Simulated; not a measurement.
# Cu2SbO2 (element-swapped structure): how the settings move a single-point run

How sensitive is a single-point run of Cu2SbO2 (element-swapped structure) to its settings? A reference run comes first, then four runs with altered input.

Computed with an electronic-structure code (reference: DFT r2SCAN, plane waves, PAW, scalar-relativistic, no spin polarisation, unless a step's input says otherwise).

## Step 1: Starting point

It takes space group R-3m (No. 166, trigonal). Conventional cell: a = 3.007 Å, b = 3.007 Å, c = 24.752 Å, α = 90.00°, β = 90.00°, γ = 120.00°. Sb (site symmetry -3m) is surrounded by 6 O at 2.03 Å. Around Cu (site symmetry 3m) lie 3 O at 2.57 Å and 9 Cu at 2.91 to 3.01 Å. O (site symmetry 3m) is surrounded by 3 Sb at 2.03 Å and 3 Cu at 2.57 Å.

Coordinates:

```
Sb Cu O
1.0
     3.00685    0.00000    0.00000
    -1.50342    2.60401    0.00000
    -1.50342    0.86800    8.25056
Sb Cu O
1 2 2
Direct
  0.00000 0.00000 0.00000
  0.21395 0.78605 0.64185
  0.78605 0.21395 0.35815
  0.37589 0.62411 0.12767
  0.62411 0.37589 0.87233
```

## Step 2: The reference run

Contents of input.yaml:

```yaml
crystal:
  lattice:
    - [3.006848, 0.0, 0.0]
    - [-1.503424, 2.604009, 0.0]
    - [-1.503424, 0.868003, 8.250555]
  atoms:
    - { symbol: Sb, position: [0.0, 0.0, 0.0] }
    - { symbol: Cu, position: [0.21395, 0.78605, 0.64185] }
    - { symbol: Cu, position: [0.78605, 0.21395, 0.35815] }
    - { symbol: O, position: [0.37589, 0.62411, 0.12767] }
    - { symbol: O, position: [0.62411, 0.37589, 0.87233] }
  symmetry: { tolerance: 0.0003 }
kpoints:
  mp_grid: { grid: [7, 7, 7], shift: [0, 0, 0] }
magnetization:
  spin_polarized: false
scf:
  occupations: { method: fermi_dirac }
hamiltonian:
  pseudopotentials: { kind: paw }
  xc: r2scan
basis:
  ecutwfc: 500
output:
  forces: true
  stress: true
  eigenvalues: true
```

Launch:

```sh
dft run input.yaml --threads 1 --pin off --max-ram 2560MiB --backend cpu --events-out ev --progress --plain --runs-dir out
```

What it wrote (excerpt; [...] marks lines left out):

```text
Warning: crystal.lattice misses the space group found at crystal.symmetry.tolerance 3.0e-4 in a digit that the deck types, which is why this is a warning: making the lattice exact moves one of its numbers by a whole unit of that number's last typed decimal, or more. The operation that it [...]
Warning: RAYON_NUM_THREADS=1 ignored (pool sized by the plan → 1); use --threads N
[...]
Pseudopotentials: kind: paw
Pseudopotential: Sb, paw, valence charge 15, recommended cutoff 500 eV (meta_gga), Sb.paw
Pseudopotential: Cu, paw, valence charge 19, recommended cutoff 500 eV (meta_gga), Cu.paw
Pseudopotential: O, paw, valence charge 6, recommended cutoff 500 eV (meta_gga), O.paw
Functional definition: r2SCAN
[...]
Crystal: 5 atoms, lattice volume = 64.601 Å³
Basis set: ecut = 500 eV, 1675 PW (Γ), exchange–correlation on 96×96×256 points (64 copies of the dense FFT grid, shifted against one another)
Bands: 39, of which v1, the nominal top of the filled ones, is band 33 counted from 1 (32 counted from 0)
Symmetry: 12 space group operations
Space group: R-3m (ITA 166), of the structure as read, at distance tolerance 1.2e-3 Å
k-points: 44 of 343
[...]
SCF iter   1: F=—  HF=-20891.694552 eV  |F-HF|=—  |Δ(HF+E_count)|=         —  Δρ=3.95e-2  dr2=1.06e0  dr2_τ=1.64e-1  ethr=1.77e-3  ⟨swp⟩=6.3  Hψ=7500  notcnv=0  defer=1
[...]
SCF iter  11: F=-20891.673789 eV  HF=-20891.673789 eV  |F-HF|=3.67e-8  |Δ(HF+E_count)|=   2.63e-7  Δρ=7.31e-6  dr2=4.66e-8  dr2_τ=6.12e-10  ethr=1.54e-10  ⟨swp⟩=7.5  Hψ=7045  notcnv=0
[...]
SCF converged after 11 iterations
Free energy (F): -20891.673789 eV
[...]
E sigma→0 (E₀):  -20891.640843 eV
Entropy (-TS):   -0.065892 eV (-13.178 meV/atom)
Fermi energy:    13.872845 eV
[...]
--- Forces (eV/Å), atoms counted from 1 ---
  atom   1  Sb     0.00000000     0.00000000     0.00000000
  atom   2  Cu     0.00000000     0.00000000    -1.96464990
  atom   3  Cu     0.00000000    -0.00000000     1.96464990
  atom   4  O      0.00000000    -0.00000000     2.94702808
  atom   5  O     -0.00000000     0.00000000    -2.94702808
[...]
--- Stress (GPa, compression-positive) ---
       36.998981       0.000000       0.000000
        0.000000      36.998981       0.000000
        0.000000       0.000000      16.523410
  P = ⅓ Tr σ = 30.1738 GPa (301.738 kbar)
--- Band table (eV; the first three rows and the last of 44) ---
[...]
```

It took 7.8 s on 1 thread of Intel Xeon 6975P-C (Granite Rapids), shared host; peak memory 0.63 GiB.

## Step 3: Changing settings: hubbard.sites [{species: Cu, l: d, u_eff: 2.0}], hubbard.double_counting fll

input.yaml: that of step 2 with these lines changed.

```diff
@@ -21,2 +21,3 @@
   xc: r2scan
+  hubbard: { sites: [{ species: Cu, l: d, u_eff: 2.0 }], double_counting: fll }
 basis:
```

Launch:

```sh
dft run input.yaml --threads 1 --pin off --max-ram 2560MiB --backend cpu --events-out ev --progress --plain --runs-dir out
```

What it wrote (excerpt; [...] marks lines left out):

```text
Warning: crystal.lattice misses the space group found at crystal.symmetry.tolerance 3.0e-4 in a digit that the deck types, which is why this is a warning: making the lattice exact moves one of its numbers by a whole unit of that number's last typed decimal, or more. The operation that it [...]
Warning: RAYON_NUM_THREADS=1 ignored (pool sized by the plan → 1); use --threads N
Sb: projections on atomic orbitals take those of the free atom [Kr] 4d10 5s2 5p3, of charge +0.00 (hamiltonian.pseudopotentials.projection_atoms); the dataset's partial waves leave at most 3.6e-6 of an orbital's norm unspanned inside its sphere
Cu: projections on atomic orbitals take those of the free atom [Ne] 3s2 3p6 3d10 4s1, of charge +0.00 (hamiltonian.pseudopotentials.projection_atoms); the dataset's partial waves leave at most 2.0e-6 of an orbital's norm unspanned inside its sphere
[...]
k-points: 44 of 343
[...]
SCF iter   1: F=—  HF=-20895.433909 eV  |F-HF|=—  |Δ(HF+E_count)|=         —  Δρ=1.07e-1  dr2=2.98e1  dr2_τ=4.66e-2  ethr=3.10e-3  ⟨swp⟩=5.5  Hψ=6538  notcnv=0
[...]
SCF iter  14: F=-20891.449665 eV  HF=-20891.449665 eV  |F-HF|=2.63e-8  |Δ(HF+E_count)|=   4.27e-9  Δρ=7.36e-6  dr2=3.51e-8  dr2_τ=1.59e-9  ethr=1.54e-10  ⟨swp⟩=4.5  Hψ=5665  notcnv=0
[...]
SCF converged after 14 iterations
Free energy (F): -20891.449665 eV
[...]
E sigma→0 (E₀):  -20891.417497 eV
Entropy (-TS):   -0.064337 eV (-12.867 meV/atom)
Fermi energy:    13.818088 eV
[...]
--- Forces (eV/Å), atoms counted from 1 ---
  atom   1  Sb    -0.00000000    -0.00000000     0.00000000
  atom   2  Cu    -0.00000000     0.00000000    -1.95779179
  atom   3  Cu    -0.00000000    -0.00000000     1.95779179
  atom   4  O      0.00000000    -0.00000000     2.93467724
  atom   5  O      0.00000000     0.00000000    -2.93467724
[...]
--- Stress (GPa, compression-positive) ---
       37.670945      -0.000000       0.000000
       -0.000000      37.670945       0.000000
        0.000000       0.000000      16.659610
  P = ⅓ Tr σ = 30.6672 GPa (306.672 kbar)
--- Band table (eV; the first three rows and the last of 44) ---
[...]
Occupation matrices written to <dir>
```

It took 12 s on 1 thread of Intel Xeon 6975P-C (Granite Rapids), shared host; peak memory 0.72 GiB.

Changing the Hubbard U moves the energy by +44.8 meV/atom, and the pressure goes from 30.2 to 30.7 GPa. The U term adds an energy of its own, so the shift says nothing about which run is better. Cost: 14 SCF cycles against 11, 12 s against 7.8 s.

## Step 4: Changed: mixing.algorithm broyden, mixing.beta 0.5, mixing.ndim 4, dispersion d3bj

input.yaml: that of step 2 with these lines changed.

```diff
@@ -18,2 +18,3 @@
   occupations: { method: fermi_dirac }
+  mixing: { algorithm: broyden, beta: 0.5, ndim: 4 }
 hamiltonian:
@@ -21,2 +22,3 @@
   xc: r2scan
+  dispersion: d3bj
 basis:
```

Launch:

```sh
dft run input.yaml --threads 1 --pin off --max-ram 2560MiB --backend cpu --events-out ev --progress --plain --runs-dir out
```

What it wrote (excerpt; [...] marks lines left out):

```text
Warning: crystal.lattice misses the space group found at crystal.symmetry.tolerance 3.0e-4 in a digit that the deck types, which is why this is a warning: making the lattice exact moves one of its numbers by a whole unit of that number's last typed decimal, or more. The operation that it [...]
Warning: the engine holds no damping parameters fitted to this dispersion correction and functional, so the run takes those fitted to r2scan beside the three-body term, which d3bj leaves out (hamiltonian.dispersion, under Limitations)
Warning: RAYON_NUM_THREADS=1 ignored (pool sized by the plan → 1); use --threads N
[...]
[... 5 set-up lines as earlier in the session ...]
[...]
Crystal: 5 atoms, lattice volume = 64.601 Å³
Basis set: ecut = 500 eV, 1675 PW (Γ), exchange–correlation on 96×96×256 points (64 copies of the dense FFT grid, shifted against one another)
[...]
SCF iter   1: F=—  HF=-20892.510719 eV  |F-HF|=—  |Δ(HF+E_count)|=         —  Δρ=3.95e-2  dr2=1.06e0  dr2_τ=1.64e-1  ethr=1.77e-3  ⟨swp⟩=6.3  Hψ=7500  notcnv=0  defer=1
[...]
SCF iter  13: F=-20892.489956 eV  HF=-20892.489956 eV  |F-HF|=1.13e-7  |Δ(HF+E_count)|=   1.14e-7  Δρ=1.17e-5  dr2=7.73e-8  dr2_τ=2.04e-9  ethr=1.54e-10  ⟨swp⟩=5.7  Hψ=7469  notcnv=0
[...]
SCF converged after 13 iterations
Stability not checked: this state was not tested for a lower state beside it, because the mixer in use, unlike msr1, does not test its closes by its own steps (another_mixer; see scf.mixing.algorithm and scf.lower_state_search)
Free energy (F): -20892.489956 eV
[...]
E sigma→0 (E₀):  -20892.457011 eV
Entropy (-TS):   -0.065890 eV (-13.178 meV/atom)
Fermi energy:    13.872885 eV
[...]
--- Forces (eV/Å), atoms counted from 1 ---
  atom   1  Sb     0.00000000     0.00000000     0.00000000
  atom   2  Cu    -0.00000000     0.00000000    -1.96419346
  atom   3  Cu     0.00000000    -0.00000000     1.96419346
  atom   4  O     -0.00000000    -0.00000000     2.94510500
  atom   5  O     -0.00000000     0.00000000    -2.94510500
[...]
--- Stress (GPa, compression-positive) ---
       34.918376       0.000000       0.000000
        0.000000      34.918376       0.000000
       -0.000000       0.000000      14.487387
  P = ⅓ Tr σ = 28.1080 GPa (281.080 kbar)
--- Band table (eV; the first three rows and the last of 44) ---
[...]
```

Run time: 8.8 s. Hardware: 1 thread of Intel Xeon 6975P-C (Granite Rapids), shared host; peak memory 0.64 GiB.

The energy moves by -163.2 meV/atom, nearly all of it the dispersion term itself (-163.2 meV/atom); that offset belongs to the model and is no gain or loss of stability; the pressure goes from 30.2 to 28.1 GPa. The damping parameters are borrowed, as the log notes.

## Step 5: Variant: occupations.width 0.005

input.yaml: that of step 2 with these lines changed.

```diff
@@ -17,3 +17,3 @@
 scf:
-  occupations: { method: fermi_dirac }
+  occupations: { method: fermi_dirac, width: 0.005 }
 hamiltonian:
```

Launch:

```sh
dft run input.yaml --threads 1 --pin off --max-ram 2560MiB --backend cpu --events-out ev --progress --plain --runs-dir out
```

What it wrote (excerpt; [...] marks lines left out):

```text
Warning: crystal.lattice misses the space group found at crystal.symmetry.tolerance 3.0e-4 in a digit that the deck types, which is why this is a warning: making the lattice exact moves one of its numbers by a whole unit of that number's last typed decimal, or more. The operation that it [...]
Warning: RAYON_NUM_THREADS=1 ignored (pool sized by the plan → 1); use --threads N
[...]
[... 5 set-up lines as earlier in the session ...]
[...]
Crystal: 5 atoms, lattice volume = 64.601 Å³
Basis set: ecut = 500 eV, 1675 PW (Γ), exchange–correlation on 96×96×256 points (64 copies of the dense FFT grid, shifted against one another)
Bands: 39, of which v1, the nominal top of the filled ones, is band 33 counted from 1 (32 counted from 0)
[... 2 set-up lines as earlier in the session ...]
k-points: 44 of 343
[...]
SCF iter   1: F=—  HF=-20891.662098 eV  |F-HF|=—  |Δ(HF+E_count)|=         —  Δρ=3.98e-2  dr2=1.07e0  dr2_τ=1.62e-1  ethr=1.77e-3  ⟨swp⟩=6.7  Hψ=7116  notcnv=0
[...]
SCF iter  10: F=-20891.635112 eV  HF=-20891.635112 eV  |F-HF|=1.29e-7  |Δ(HF+E_count)|=   9.87e-7  Δρ=9.57e-6  dr2=7.42e-8  dr2_τ=1.26e-9  ethr=1.54e-10  ⟨swp⟩=8.3  Hψ=8271  notcnv=0
[...]
SCF converged after 10 iterations
Free energy (F): -20891.635112 eV
[...]
E sigma→0 (E₀):  -20891.634924 eV
Entropy (-TS):   -0.000376 eV (-0.075 meV/atom)
Fermi energy:    13.876080 eV
[...]
--- Forces (eV/Å), atoms counted from 1 ---
  atom   1  Sb    -0.00000000    -0.00000000     0.00000000
  atom   2  Cu    -0.00000000     0.00000000    -1.96197233
  atom   3  Cu    -0.00000000    -0.00000000     1.96197233
  atom   4  O      0.00000000    -0.00000000     2.90818442
  atom   5  O      0.00000000     0.00000000    -2.90818442
[...]
--- Stress (GPa, compression-positive) ---
       36.619908      -0.000000       0.000000
        0.000000      36.619908       0.000000
        0.000000       0.000000      16.257020
  P = ⅓ Tr σ = 29.8323 GPa (298.323 kbar)
--- Band table (eV; the first three rows and the last of 44) ---
[...]
```

Wall time 8.8 s (1 thread of Intel Xeon 6975P-C (Granite Rapids), shared host); peak memory 0.64 GiB.

Changing the smearing moves the energy by +1.2 meV/atom (σ→0 values), and the pressure goes from 30.2 to 29.8 GPa and the largest force goes from 2.95 to 2.91 eV/Å. Cost: 10 SCF cycles against 11.

## Step 6: Variant: mp_grid.grid [4, 4, 4], scf.algorithm density_mixing

input.yaml: that of step 2 with these lines changed.

```diff
@@ -13,3 +13,3 @@
 kpoints:
-  mp_grid: { grid: [7, 7, 7], shift: [0, 0, 0] }
+  mp_grid: { grid: [4, 4, 4], shift: [0, 0, 0] }
 magnetization:
@@ -18,2 +18,3 @@
   occupations: { method: fermi_dirac }
+  algorithm: density_mixing
 hamiltonian:
```

Launch:

```sh
dft run input.yaml --threads 1 --pin off --max-ram 2560MiB --backend cpu --events-out ev --progress --plain --runs-dir out
```

What it wrote (excerpt; [...] marks lines left out):

```text
Warning: crystal.lattice misses the space group found at crystal.symmetry.tolerance 3.0e-4 in a digit that the deck types, which is why this is a warning: making the lattice exact moves one of its numbers by a whole unit of that number's last typed decimal, or more. The operation that it [...]
Warning: RAYON_NUM_THREADS=1 ignored (pool sized by the plan → 1); use --threads N
[...]
[... 5 set-up lines as earlier in the session ...]
[...]
Crystal: 5 atoms, lattice volume = 64.601 Å³
Basis set: ecut = 500 eV, 1675 PW (Γ), exchange–correlation on 96×96×256 points (64 copies of the dense FFT grid, shifted against one another)
Bands: 39, of which v1, the nominal top of the filled ones, is band 33 counted from 1 (32 counted from 0)
[... 2 set-up lines as earlier in the session ...]
k-points: 13 of 64
[...]
SCF iter   1: F=—  HF=-20891.627952 eV  |F-HF|=—  |Δ(HF+E_count)|=         —  Δρ=4.42e-2  dr2=1.81e0  dr2_τ=1.41e-1  ethr=1.77e-3  ⟨swp⟩=6.3  Hψ=2208  notcnv=0
[...]
SCF iter  10: F=-20891.537110 eV  HF=-20891.537110 eV  |F-HF|=9.03e-9  |Δ(HF+E_count)|=   2.04e-8  Δρ=6.91e-6  dr2=3.41e-8  dr2_τ=5.60e-10  ethr=1.54e-10  ⟨swp⟩=6.7  Hψ=2000  notcnv=0
[...]
SCF converged after 10 iterations
Free energy (F): -20891.537110 eV
[...]
E sigma→0 (E₀):  -20891.502397 eV
Entropy (-TS):   -0.069427 eV (-13.885 meV/atom)
Fermi energy:    13.811348 eV
[...]
--- Forces (eV/Å), atoms counted from 1 ---
  atom   1  Sb     0.00000000     0.00000000     0.00000000
  atom   2  Cu     0.00000000     0.00000000    -1.96084183
  atom   3  Cu     0.00000000    -0.00000000     1.96084183
  atom   4  O      0.00000000    -0.00000000     2.64361807
  atom   5  O     -0.00000000     0.00000000    -2.64361807
[...]
--- Stress (GPa, compression-positive) ---
       37.013340       0.000000       0.000000
        0.000000      37.013340       0.000000
        0.000000       0.000000      15.082789
  P = ⅓ Tr σ = 29.7032 GPa (297.032 kbar)
--- Band table (eV; the first three rows and the last of 13) ---
[...]
```

Run time: 4.9 s. Hardware: 1 thread of Intel Xeon 6975P-C (Granite Rapids), shared host; peak memory 0.56 GiB.

Changing the k-point mesh and solver moves the energy by +27.3 meV/atom, and the pressure goes from 30.2 to 29.7 GPa and the largest force goes from 2.95 to 2.64 eV/Å. The energy is not variational in the mesh, so the sign tells nothing. Of the settings changed, the mesh is the one that moves energies this far. Cost: 10 SCF cycles against 11, 4.9 s against 7.8 s. These settings are too coarse to quote as the system's properties.

## Step 7: Side by side

| run | ending | energy change | pressure (GPa) | gap (eV) | force (eV/Å) | cycles | time |
| --- | --- | --- | --- | --- | --- | --- | --- |
| reference | converged | 0 | 30.2 | 0.00 | 2.95 | 11 | 7.8 s |
| 1: hubbard.sites [{species: Cu, l: d, u_eff: 2.0}], hubbard.double_counting fll | converged | +44.8 meV/atom (U changed: no physical gain or loss) | 30.7 | 0.00 | 2.93 | 14 | 12 s |
| 2: mixing.algorithm broyden, mixing.beta 0.5, mixing.ndim 4, dispersion d3bj | converged | -163.2 meV/atom (offset of the dispersion model) | 28.1 | 0.00 | 2.95 | 13 | 8.8 s |
| 3: occupations.width 0.005 | converged | +1.2 meV/atom (σ→0) | 29.8 | 0.00 | 2.91 | 10 | 8.8 s |
| 4: mp_grid.grid [4, 4, 4], scf.algorithm density_mixing | converged | +27.3 meV/atom | 29.7 | 0.00 | 2.64 | 10 | 4.9 s |

Residual by cycle in the longest SCF loop of each run; runs are numbered as in the table. The quantity is the density residual dr2, in eV.

| cycle | reference | run 1 | run 2 | run 3 | run 4 |
| --- | --- | --- | --- | --- | --- |
| 1 | 1.06 | 29.8 | 1.06 | 1.07 | 1.81 |
| 2 | 0.199 | 15 | 0.199 | 0.232 | 0.56 |
| 3 | 0.213 | 7.31 | 0.302 | 0.136 | 0.246 |
| 5 | 0.012 | 0.7 | 0.028 | 0.00579 | 0.00162 |
| 6 | 0.00122 | 0.21 | 0.00665 | 8.6e-4 | 0.00188 |
| 7 | 2.3e-4 | 0.0156 | 6.0e-4 | 2.1e-4 | 1.6e-4 |
| 8 | 1.8e-5 | 8.5e-4 | 6.1e-4 | 1.9e-5 | 3.5e-6 |
| 9 | 2.1e-6 | 1.4e-4 | 3.7e-5 | 1.2e-6 | 3.8e-7 |
| 10 | 1.7e-7 | 8.6e-6 | 3.7e-5 | 7.4e-8 | 3.4e-8 |
| 12 | - | 2.4e-7 | 4.5e-6 | - | - |
| 13 | - | 1.4e-7 | 7.7e-8 | - | - |
| 14 | - | 3.5e-8 | - | - | - |

A changed U is a change of model: its shifts are not errors of convergence. Of the variants the dearest is «hubbard.sites [{species: Cu, l: d, u_eff: 2.0}], hubbard.double_counting fll» (12 s), the cheapest «mp_grid.grid [4, 4, 4], scf.algorithm density_mixing» (4.9 s), on a shared host. The structure is not at rest: the sound run finds 30 GPa, so these are no properties of the relaxed crystal. 

The reference has limits of its own: it is run without spin, though an odd electron count or open d shells could carry moments; its mesh is coarse for a cell with so small a gap or none; the structure is made up and not relaxed.
